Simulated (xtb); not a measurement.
# C3H7BN− (SMILES N[BH2-]C1=CC1) at GFN1-xTB

What is the vertical singlet–triplet gap of C3H7BN− at GFN1-xTB? 

The results are computed with xtb 6.7.1.

1 further run of the same task is left out (set aside as unsound or not needed).

**1. The molecule**

C3H7BN−: 12 atoms, total charge -1, spin state singlet. As SMILES, `N[BH2-]C1=CC1`. The coordinates come from a GFN2-xTB relaxation. This is one conformer, not always the lowest.

Bond lengths: N1–B2 1.566 Å, B2–C3 1.603 Å, C3–C4 1.309 Å, C3–C5 1.529 Å, C4–C5 1.483 Å, N1–H6 1.018 Å, N1–H7 1.018 Å, B2–H8 1.221 Å, B2–H9 1.220 Å, C4–H10 1.069 Å, C5–H11 1.096 Å, C5–H12 1.096 Å. Some angles: N1–B2–C3 109.1°, B2–C3–C4 154.6°, B2–C3–C5 142.5°, C4–C3–C5 62.4°, C3–C4–C5 66.1°, C3–C5–C4 51.5°, N1–B2–H8 108.9°, N1–B2–H9 109.1°, C3–B2–H8 109.2°, C3–B2–H9 109.4°.

**2. Energy and gradient at GFN1-xTB**

Contents of coord:

```
$coord angs
    -1.6846600     0.7059500     0.9298000  N
    -0.2924000     0.1100000     1.3264100  B
     0.5809900    -0.1092500     0.0002600  C
     1.5889100     0.1181500    -0.8028900  C
     0.5415600    -0.7554900    -1.3844200  C
    -2.1263500     0.0788700     0.2611100  H
    -1.5343600     1.5765500     0.4240600  H
    -0.4649200    -0.9660900     1.8772900  H
     0.2818400     0.8933900     2.0652700  H
     2.5348500     0.5529900    -1.0453200  H
     0.7104000    -1.8324100    -1.4951900  H
    -0.1358600    -0.3726500    -2.1563900  H
$end
```

Command:

```console
$ xtb coord --gfn 1 -c -1 --grad --json | tee run.log
```

The program printed:

```text
* xtb version 6.7.1
[...]
          :  # basis functions                  34          :
[...]
          :  # electrons                        28          :
[...]
          :  Hamiltonian                  GFN1-xTB          :
[...]
          :  net charge                         -1          :
          :  unpaired electrons                  0          :
[...]
   *** convergence criteria satisfied after 9 iterations ***
[...]
         ::                     SUMMARY                     ::
         :::::::::::::::::::::::::::::::::::::::::::::::::::::
         :: total energy             -14.852309328873 Eh    ::
         :: gradient norm              0.013866332894 Eh/a0 ::
         :: HOMO-LUMO gap              3.803490485831 eV    ::
         ::.................................................::
         :: SCC energy               -15.057399853649 Eh    ::
         :: -> electrostatic           0.135288908414 Eh    ::
         :: repulsion energy           0.208752342923 Eh    ::
         :: dispersion energy         -0.003661818148 Eh    ::
         :: halogen bond corr.         0.000000000000 Eh    ::
         :: add. restraining           0.000000000000 Eh    ::
         :: total charge              -1.000000000000 e     ::
         :::::::::::::::::::::::::::::::::::::::::::::::::::::
[...]
        14        2.0000           -0.1696753              -4.6171 (HOMO)
        15                         -0.0298996              -0.8136 (LUMO)
[...]
     #   Z sym  total        # sym  WBO       # sym  WBO       # sym  WBO
 ---------------------------------------------------------------------------
     1   7 N    2.904 --     7 H    0.979     6 H    0.978     2 B    0.875
     2   5 B    3.679 --     9 H    0.932     8 H    0.921     3 C    0.910
                             1 N    0.875
     3   6 C    3.818 --     4 C    1.902     5 C    0.919     2 B    0.910
     4   6 C    3.946 --     3 C    1.902    10 H    0.977     5 C    0.968
     5   6 C    3.894 --    11 H    0.980    12 H    0.980     4 C    0.968
                             3 C    0.919
     6   1 H    0.998 --     1 N    0.978
     7   1 H    1.000 --     1 N    0.979
     8   1 H    0.982 --     2 B    0.921
     9   1 H    0.978 --     2 B    0.932
    10   1 H    1.006 --     4 C    0.977
    11   1 H    1.020 --     5 C    0.980
[...]
          | TOTAL ENERGY              -14.852309328873 Eh   |
          | GRADIENT NORM               0.013866332894 Eh/α |
          | HOMO-LUMO GAP               3.803490485831 eV   |
           -------------------------------------------------
[...]
```

Standard error:

```text
normal termination of xtb
```

It took 0.047 s on 1 thread of Intel Xeon Platinum 8259CL at 2.50GHz (Skylake/Cascade Lake), shared host.

**3. The triplet, same level**

Contents of .CHRG:

```
-1
```

Contents of .UHF:

```
2
```

Contents of mol.xyz:

```xyz
12

N     -1.68466     0.70595     0.92980
B     -0.29240     0.11000     1.32641
C      0.58099    -0.10925     0.00026
C      1.58891     0.11815    -0.80289
C      0.54156    -0.75549    -1.38442
H     -2.12635     0.07887     0.26111
H     -1.53436     1.57655     0.42406
H     -0.46492    -0.96609     1.87729
H      0.28184     0.89339     2.06527
H      2.53485     0.55299    -1.04532
H      0.71040    -1.83241    -1.49519
H     -0.13586    -0.37265    -2.15639
```

Command:

```console
$ xtb mol.xyz --gfn 1 --json --grad > out.txt 2> xtb.err
```

The program printed:

```text
* xtb version 6.7.1
[...]
          :  # basis functions                  34          :
[...]
          :  # electrons                        28          :
[...]
          :  Hamiltonian                  GFN1-xTB          :
[...]
          :  net charge                         -1          :
          :  unpaired electrons                  2          :
[...]
   *** convergence criteria satisfied after 16 iterations ***
[...]
         ::                     SUMMARY                     ::
         :::::::::::::::::::::::::::::::::::::::::::::::::::::
         :: total energy             -14.680582831672 Eh    ::
         :: gradient norm              0.256572147940 Eh/a0 ::
         :: HOMO-LUMO gap              1.933716507235 eV    ::
         ::.................................................::
         :: SCC energy               -14.885673356447 Eh    ::
         :: -> electrostatic           0.129596829611 Eh    ::
         :: repulsion energy           0.208752342923 Eh    ::
         :: dispersion energy         -0.003661818148 Eh    ::
         :: halogen bond corr.         0.000000000000 Eh    ::
         :: add. restraining           0.000000000000 Eh    ::
         :: total charge              -1.000000000000 e     ::
         :::::::::::::::::::::::::::::::::::::::::::::::::::::
[...]
        15        1.0000           -0.0016626              -0.0452 (HOMO)
        16                          0.0694002               1.8885 (LUMO)
[...]
     #   Z sym  total        # sym  WBO       # sym  WBO       # sym  WBO
 ---------------------------------------------------------------------------
     1   7 N    2.974 --     7 H    0.968     6 H    0.966     2 B    0.827
     2   5 B    3.613 --     3 C    0.938     9 H    0.898     8 H    0.887
                             1 N    0.827
     3   6 C    3.259 --     4 C    1.159     2 B    0.938     5 C    0.924
     4   6 C    3.273 --     3 C    1.159     5 C    0.982    10 H    0.977
     5   6 C    3.868 --     4 C    0.982    12 H    0.954    11 H    0.951
                             3 C    0.924
     6   1 H    1.018 --     1 N    0.966
     7   1 H    1.029 --     1 N    0.968
     8   1 H    0.966 --     2 B    0.887
     9   1 H    0.974 --     2 B    0.898
    10   1 H    1.005 --     4 C    0.977
    11   1 H    1.006 --     5 C    0.951
[...]
          | TOTAL ENERGY              -14.680582831672 Eh   |
          | GRADIENT NORM               0.256572147940 Eh/α |
          | HOMO-LUMO GAP               1.933716507235 eV   |
           -------------------------------------------------
[...]
```

Standard error:

```text
normal termination of xtb
```

Run time: 0.051 s. Hardware: 1 thread of Intel Xeon Platinum 8259CL at 2.50GHz (Skylake/Cascade Lake), shared host.

**4. What came out**

Level: GFN1-xTB.

```
                                        quantity         value
                           singlet: total energy  -14.85231 Eh
                            singlet: HOMO energy      -4.62 eV
                            singlet: LUMO energy      -0.81 eV
                          singlet: HOMO–LUMO gap       3.80 eV
                      singlet: dispersion energy  -9.61 kJ/mol
               singlet: largest force on an atom    0.426 eV/Å
                           triplet: total energy  -14.68058 Eh
            triplet: HOMO energy (partly filled)      -0.05 eV
                            triplet: LUMO energy       1.89 eV
                      triplet: dispersion energy  -9.61 kJ/mol
               triplet: largest force on an atom    9.380 eV/Å
vertical energy of the triplet above the singlet      4.673 eV
```

What this shows: The method runs without spin polarisation, so open shells lack the exchange term that lowers high spin: such gaps come out too high and can have the wrong sign. The largest force (singlet) is 0.43 eV/Å: the shape isn't a stationary point for this species at this level. At this shape the triplet lies 4.67 eV (451 kJ/mol) above the singlet. For an anion a state so high probably lies above electron detachment. Mulliken charges (singlet) run from -0.59 on N1 to +0.14 on H6. Mulliken charges (triplet) run from -0.51 on N1 to +0.14 on H6.
